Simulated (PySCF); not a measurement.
# CGaN: NMR shieldings, spin-spin couplings, relativistic core levels

Aim: compute the NMR shieldings, spin-spin couplings, relativistic core levels of CGaN (`N#[C][Ga]`).

Computed with PySCF 2.14.0 and routines of our own; the level stands in each step. Atoms count from 0.

### Step 1. The system as given

3 atoms, charge 0, multiplicity 1; geometry from: GFN2-xTB.

### Step 2. Optimising the geometry at PBE0-D3(BJ)/def2-SVP

The job: settings as JSON, then the geometry in Å.

```
{"job": {"xc": "PBE0", "basis": "def2-SVP", "d3": "d3bj", "grid": 1, "maxiter": 30, "shake": 0.01, "kind": "geom"}, "charge": 0, "multiplicity": 1}
N     -1.459000    -0.029010     0.001640
C     -0.325270     0.004060    -0.013860
Ga     1.790280    -0.009990    -0.006970
```

Launch:

```
$ OMP_NUM_THREADS=1 python heavy_run.py task.json out
```

This one command runs all jobs of the session in turn.

The log of the run:

```text
step   0  E = -2017.00429476  max force = 0.088340
step   1  E = -2017.00622733  max force = 0.010420
step   2  E = -2017.00631999  max force = 0.002227
step   3  E = -2017.00644442  max force = 0.007142
step   4  E = -2017.00660440  max force = 0.013340
step   5  E = -2017.00678412  max force = 0.012653
step   6  E = -2017.00686345  max force = 0.005223
step   7  E = -2017.00687391  max force = 0.000656
step   8  E = -2017.00687425  max force = 0.000078
optimisation converged
```

Run time: 9.2 s. Hardware: 1 thread of Arm Neoverse V1, shared host; peak memory 0.28 GiB.

Step by step:

```
step  energy from step 0 (eV)  largest force component (eV/Å)
   0                   0.0000                          4.5426
   1                  -0.0526                          0.5358
   2                  -0.0551                          0.1145
   3                  -0.0585                          0.3673
   4                  -0.0628                          0.6860
   5                  -0.0677                          0.6506
   6                  -0.0699                          0.2686
   7                  -0.0702                          0.0337
   8                  -0.0702                          0.0040
```

Close pairs (by a distance rule), those that changed most:

```
  bond  before (Å)  after (Å)  change (Å)
C1–Ga2       2.116      2.076      -0.039
 N0–C1       1.134      1.165      +0.031
```

The final coordinates are the input of the step that follows.

```
                         at the end point         value
  point group (found at 0.08 Å tolerance)         Cinfv
rotational constants (GHz, main isotopes)  3.443, 3.443
                        dipole moment (D)          3.78
```

### Step 3. NMR shieldings: PBE0/pcJ-2 Ga:dyall-v3z (triple-zeta basis), spin–orbit

The job: settings as JSON, then the geometry in Å.

```
{"job": {"kind": "hnmr", "xc": "PBE0", "basis": {"default": "pcJ-2", "Ga": "dyall-v3z"}, "rel": "so"}, "charge": 0, "multiplicity": 1}
N     -1.410982    -0.399833     0.096193
C     -0.289839    -0.094009     0.010406
Ga     1.706757     0.459112    -0.125779
```

Method: PBE0/pcJ-2 Ga:dyall-v3z GIAO NMR shielding, X2C with spin-orbit coupling, screened-nuclear two-electron part, Gaussian nuclei, gas phase.

The log of the run:

```text
spin-free SCF
coarse grid: 17720 points
cycle   1  E = -2036.4339544445  dE =  7.996e-02  |g| = 5.812e-01  |ddm| = 1.281e+00
cycle   2  E = -2036.2654304427  dE =  1.685e-01  |g| = 1.122e+00  |ddm| = 8.326e-01
cycle   3  E = -2036.4805649162  dE = -2.151e-01  |g| = 1.943e-01  |ddm| = 5.082e-01
cycle   4  E = -2036.4852335055  dE = -4.669e-03  |g| = 1.312e-01  |ddm| = 1.217e-01
cycle   5  E = -2036.4880615562  dE = -2.828e-03  |g| = 1.077e-02  |ddm| = 4.959e-02
cycle   6  E = -2036.4880920734  dE = -3.052e-05  |g| = 3.221e-03  |ddm| = 1.040e-02
cycle   7  E = -2036.4880935288  dE = -1.455e-06  |g| = 6.941e-04  |ddm| = 1.839e-03
final grid: 35496 points
cycle   8  E = -2036.4880172494  dE = -1.730e-07  |g| = 1.696e-03  |ddm| = 6.955e-04
cycle   9  E = -2036.4880171421  dE =  1.072e-07  |g| = 1.759e-03  |ddm| = 5.871e-04
cycle  10  E = -2036.4880172987  dE = -1.565e-07  |g| = 5.236e-04  |ddm| = 4.417e-04
cycle  11  E = -2036.4880173023  dE = -3.627e-09  |g| = 3.375e-04  |ddm| = 2.624e-04
cycle  12  E = -2036.4880173262  dE = -2.386e-08  |g| = 2.878e-05  |ddm| = 1.380e-04
cycle  13  E = -2036.4880173264  dE = -2.028e-10  |g| = 1.122e-06  |ddm| = 1.944e-05
converged SCF energy = -2036.4880173264
two-component SCF
cycle   1  E = -2036.4571036446  dE = -2.036e+03  |FDS-SDF| = 1.650e+01
cycle   2  E = -2036.5235493252  dE = -6.645e-02  |FDS-SDF| = 6.431e-02
cycle   3  E = -2036.5235992330  dE = -4.991e-05  |FDS-SDF| = 2.351e-03
cycle   4  E = -2036.5236003599  dE = -1.127e-06  |FDS-SDF| = 1.378e-03
cycle   5  E = -2036.5236005304  dE = -1.705e-07  |FDS-SDF| = 6.236e-04
cycle   6  E = -2036.5236006195  dE = -8.909e-08  |FDS-SDF| = 7.996e-05
cycle   7  E = -2036.5236006328  dE = -1.334e-08  |FDS-SDF| = 3.166e-05
converged, E = -2036.5236006328

Field gradients (au) and densities at the nuclei (bohr^-3)
atom        Vxx        Vyy        Vzz        centre      nuclear mean
  0 N      0.5822     0.5822    -1.1644        206.755        206.746
  1 C      0.2759     0.2759    -0.5518        127.158        127.153
  2 Ga     1.5328     1.5328    -3.0656      28063.594      27776.227
without picture change
  2 Ga                          -3.1508                     47280.801

Core orbital energies (eV)
atom   shell        mean    spread
  2 Ga 1s       -10275.543   0.000
  2 Ga 2s        -1282.115   0.000
  2 Ga 3s         -156.818   0.000
  2 Ga 2p1/2     -1133.650   0.000
  2 Ga 2p3/2     -1106.054   0.046
  2 Ga 3p1/2      -108.390   0.000
  2 Ga 3p3/2      -104.695   0.146
  2 Ga 3d3/2       -23.603   0.145
  2 Ga 3d5/2       -23.130   0.168

Shielding tensors (ppm)
atom      isotropic    diamagn.    paramagn.     s11        s22        s33       span
  0 N       -38.18      332.90     -371.07    -228.72    -228.71     342.90     571.62
  1 C        18.59      254.97     -236.37    -114.99    -114.99     285.76     400.75
  2 Ga     1798.46     2537.54     -739.08    1263.89    1263.92    2867.57    1603.68
```

It took 69 s on 1 thread of Arm Neoverse V1, shared host; peak memory 1 GiB.

In short:

```
                       quantity       value
energy from spin-orbit coupling  -0.0356 Eh
```

### Step 4. Spin-spin couplings: PBE0/pcJ-2 Ga:dyall-v3z (triple-zeta basis), spin–orbit

The job: settings as JSON, then the geometry in Å.

```
{"job": {"kind": "hj", "xc": "PBE0", "basis": {"default": "pcJ-2", "Ga": "dyall-v3z"}, "rel": "so", "atoms": [2]}, "charge": 0, "multiplicity": 1}
N     -1.410982    -0.399833     0.096193
C     -0.289839    -0.094009     0.010406
Ga     1.706757     0.459112    -0.125779
```

Level: PBE0/pcJ-2 Ga:dyall-v3z indirect spin-spin coupling, X2C with spin-orbit coupling, screened-nuclear two-electron part, Gaussian nuclei, gas phase.

The log of the run:

```text
spin-free SCF
coarse grid: 17720 points
cycle   1  E = -2036.4339544445  dE =  7.996e-02  |g| = 5.812e-01  |ddm| = 1.281e+00
cycle   2  E = -2036.2654304427  dE =  1.685e-01  |g| = 1.122e+00  |ddm| = 8.326e-01
cycle   3  E = -2036.4805649162  dE = -2.151e-01  |g| = 1.943e-01  |ddm| = 5.082e-01
cycle   4  E = -2036.4852335055  dE = -4.669e-03  |g| = 1.312e-01  |ddm| = 1.217e-01
cycle   5  E = -2036.4880615562  dE = -2.828e-03  |g| = 1.077e-02  |ddm| = 4.959e-02
cycle   6  E = -2036.4880920734  dE = -3.052e-05  |g| = 3.221e-03  |ddm| = 1.040e-02
cycle   7  E = -2036.4880935288  dE = -1.455e-06  |g| = 6.941e-04  |ddm| = 1.839e-03
final grid: 35496 points
cycle   8  E = -2036.4880172494  dE = -1.730e-07  |g| = 1.696e-03  |ddm| = 6.955e-04
cycle   9  E = -2036.4880171421  dE =  1.072e-07  |g| = 1.759e-03  |ddm| = 5.871e-04
cycle  10  E = -2036.4880172987  dE = -1.565e-07  |g| = 5.236e-04  |ddm| = 4.417e-04
cycle  11  E = -2036.4880173023  dE = -3.627e-09  |g| = 3.375e-04  |ddm| = 2.624e-04
cycle  12  E = -2036.4880173262  dE = -2.386e-08  |g| = 2.878e-05  |ddm| = 1.380e-04
cycle  13  E = -2036.4880173264  dE = -2.028e-10  |g| = 1.122e-06  |ddm| = 1.944e-05
converged SCF energy = -2036.4880173264
two-component SCF
cycle   1  E = -2036.4571036446  dE = -2.036e+03  |FDS-SDF| = 1.650e+01
cycle   2  E = -2036.5235493252  dE = -6.645e-02  |FDS-SDF| = 6.431e-02
cycle   3  E = -2036.5235992330  dE = -4.991e-05  |FDS-SDF| = 2.351e-03
cycle   4  E = -2036.5236003599  dE = -1.127e-06  |FDS-SDF| = 1.378e-03
cycle   5  E = -2036.5236005304  dE = -1.705e-07  |FDS-SDF| = 6.236e-04
cycle   6  E = -2036.5236006195  dE = -8.909e-08  |FDS-SDF| = 7.996e-05
cycle   7  E = -2036.5236006328  dE = -1.334e-08  |FDS-SDF| = 3.166e-05
converged, E = -2036.5236006328

Indirect spin-spin couplings
  i        j     bonds      J/Hz   K/1e19 T2/J   anisotropy/Hz
  2  69Ga   0  15N    2       -1.67        5.71        13.6
  2  69Ga   1  13C    1     -375.31     -516.16       179.5
```

Wall time 57 s (1 thread of Arm Neoverse V1, shared host); peak memory 0.77 GiB.

In short:

```
                       quantity       value
energy from spin-orbit coupling  -0.0356 Eh
```

### Step 5. Relativistic core levels: PBE0/pcJ-2 Ga:dyall-v3z (triple-zeta basis), spin–orbit

The job: settings as JSON, then the geometry in Å.

```
{"job": {"kind": "hxps", "xc": "PBE0", "basis": {"default": "pcJ-2", "Ga": "dyall-v3z"}, "rel": "so", "holes": [[2, "2p"]]}, "charge": 0, "multiplicity": 1}
N     -1.410982    -0.399833     0.096193
C     -0.289839    -0.094009     0.010406
Ga     1.706757     0.459112    -0.125779
```

With the program's defaults for keys left out, this is: PBE0/pcJ-2 Ga:dyall-v3z core ionisation, delta-SCF with one localised hole, X2C with spin-orbit coupling, screened-nuclear two-electron part, Gaussian nuclei, gas phase.

The log of the run:

```text
spin-free SCF
coarse grid: 17720 points
cycle   1  E = -2036.4339544445  dE =  7.996e-02  |g| = 5.812e-01  |ddm| = 1.281e+00
cycle   2  E = -2036.2654304427  dE =  1.685e-01  |g| = 1.122e+00  |ddm| = 8.326e-01
cycle   3  E = -2036.4805649162  dE = -2.151e-01  |g| = 1.943e-01  |ddm| = 5.082e-01
cycle   4  E = -2036.4852335055  dE = -4.669e-03  |g| = 1.312e-01  |ddm| = 1.217e-01
cycle   5  E = -2036.4880615562  dE = -2.828e-03  |g| = 1.077e-02  |ddm| = 4.959e-02
cycle   6  E = -2036.4880920734  dE = -3.052e-05  |g| = 3.221e-03  |ddm| = 1.040e-02
cycle   7  E = -2036.4880935288  dE = -1.455e-06  |g| = 6.941e-04  |ddm| = 1.839e-03
final grid: 35496 points
cycle   8  E = -2036.4880172494  dE = -1.730e-07  |g| = 1.696e-03  |ddm| = 6.955e-04
cycle   9  E = -2036.4880171421  dE =  1.072e-07  |g| = 1.759e-03  |ddm| = 5.871e-04
cycle  10  E = -2036.4880172987  dE = -1.565e-07  |g| = 5.236e-04  |ddm| = 4.417e-04
cycle  11  E = -2036.4880173023  dE = -3.627e-09  |g| = 3.375e-04  |ddm| = 2.624e-04
cycle  12  E = -2036.4880173262  dE = -2.386e-08  |g| = 2.878e-05  |ddm| = 1.380e-04
cycle  13  E = -2036.4880173264  dE = -2.028e-10  |g| = 1.122e-06  |ddm| = 1.944e-05
converged SCF energy = -2036.4880173264
two-component SCF
cycle   1  E = -2036.4571036446  dE = -2.036e+03  |FDS-SDF| = 1.650e+01
cycle   2  E = -2036.5235493252  dE = -6.645e-02  |FDS-SDF| = 6.431e-02
cycle   3  E = -2036.5235992330  dE = -4.991e-05  |FDS-SDF| = 2.351e-03
cycle   4  E = -2036.5236003599  dE = -1.127e-06  |FDS-SDF| = 1.378e-03
cycle   5  E = -2036.5236005304  dE = -1.705e-07  |FDS-SDF| = 6.236e-04
cycle   6  E = -2036.5236006195  dE = -8.909e-08  |FDS-SDF| = 7.996e-05
cycle   7  E = -2036.5236006328  dE = -1.334e-08  |FDS-SDF| = 3.166e-05
converged, E = -2036.5236006328

Field gradients (au) and densities at the nuclei (bohr^-3)
atom        Vxx        Vyy        Vzz        centre      nuclear mean
  0 N      0.5822     0.5822    -1.1644        206.755        206.746
  1 C      0.2759     0.2759    -0.5518        127.158        127.153
  2 Ga     1.5328     1.5328    -3.0656      28063.594      27776.227
without picture change
  2 Ga                          -3.1508                     47280.801

Core orbital energies (eV)
atom   shell        mean    spread
  2 Ga 1s       -10275.543   0.000
  2 Ga 2s        -1282.115   0.000
  2 Ga 3s         -156.818   0.000
  2 Ga 2p1/2     -1133.650   0.000
  2 Ga 2p3/2     -1106.054   0.046
  2 Ga 3p1/2      -108.390   0.000
  2 Ga 3p3/2      -104.695   0.146
  2 Ga 3d3/2       -23.603   0.145
  2 Ga 3d5/2       -23.130   0.168

hole in 2p3/2 of atom 2
cycle   1  E = -1994.2119248361  dE = -1.994e+03  |FDS-SDF| = 6.294e+00
cycle   2  E = -1993.4458080532  dE =  7.661e-01  |FDS-SDF| = 6.017e+00
cycle   3  E = -1995.0586173961  dE = -1.613e+00  |FDS-SDF| = 1.110e+00
cycle   4  E = -1995.1228532528  dE = -6.424e-02  |FDS-SDF| = 7.965e-01
cycle   5  E = -1995.2724808482  dE = -1.496e-01  |FDS-SDF| = 1.833e-01
cycle   6  E = -1995.2791091572  dE = -6.628e-03  |FDS-SDF| = 4.588e-02
cycle   7  E = -1995.2797228771  dE = -6.137e-04  |FDS-SDF| = 7.018e-03
cycle   8  E = -1995.2797495264  dE = -2.665e-05  |FDS-SDF| = 2.726e-03
cycle   9  E = -1995.2797521410  dE = -2.615e-06  |FDS-SDF| = 4.709e-04
cycle  10  E = -1995.2797521916  dE = -5.053e-08  |FDS-SDF| = 6.658e-05
converged, E = -1995.2797521916

Core binding energies (eV)
atom   line    delta-SCF   -orbital   splitting
  2 Ga 2p3/2    1122.314    1106.05    27.596
```

Run time: 40 s. Hardware: 1 thread of Arm Neoverse V1, shared host; peak memory 0.84 GiB.

In short:

```
                       quantity       value
energy from spin-orbit coupling  -0.0356 Eh
```

### Step 6. Outcome

| quantity | value |
| --- | --- |
| point group | Cinfv |
| rotational constants (main isotopes) | 3.44, 3.44 GHz |
| energy from spin-orbit coupling (step 3, PBE0/pcJ-2 Ga:dyall-v3z (triple-zeta basis), spin–orbit) | -0.0356 Eh |
| shieldings (step 3, PBE0/pcJ-2 Ga:dyall-v3z (triple-zeta basis), spin–orbit) | N0 -38.2, C1 18.6, Ga2 1798.5 ppm |
| energy from spin-orbit coupling (step 4, PBE0/pcJ-2 Ga:dyall-v3z (triple-zeta basis), spin–orbit) | -0.0356 Eh |
| largest reduced coupling (step 4, PBE0/pcJ-2 Ga:dyall-v3z (triple-zeta basis), spin–orbit) | Ga2–C1: J = -375.3 Hz, K = -516·10¹⁹ T²/J |
| Ga2 2p3/2 binding energy (step 5, PBE0/pcJ-2 Ga:dyall-v3z (triple-zeta basis), spin–orbit) | 1122.3 eV, 2p1/2 1149.9 eV |
| energy from spin-orbit coupling (step 5, PBE0/pcJ-2 Ga:dyall-v3z (triple-zeta basis), spin–orbit) | -0.0356 Eh |

**Reading.** Relaxing lowered the energy by 0.070 eV in 8 steps; the close pair that moved most is C1–Ga2, from 2.116 to 2.076 Å. In step 3, Ga2 has the widest tensor, 1604 ppm.
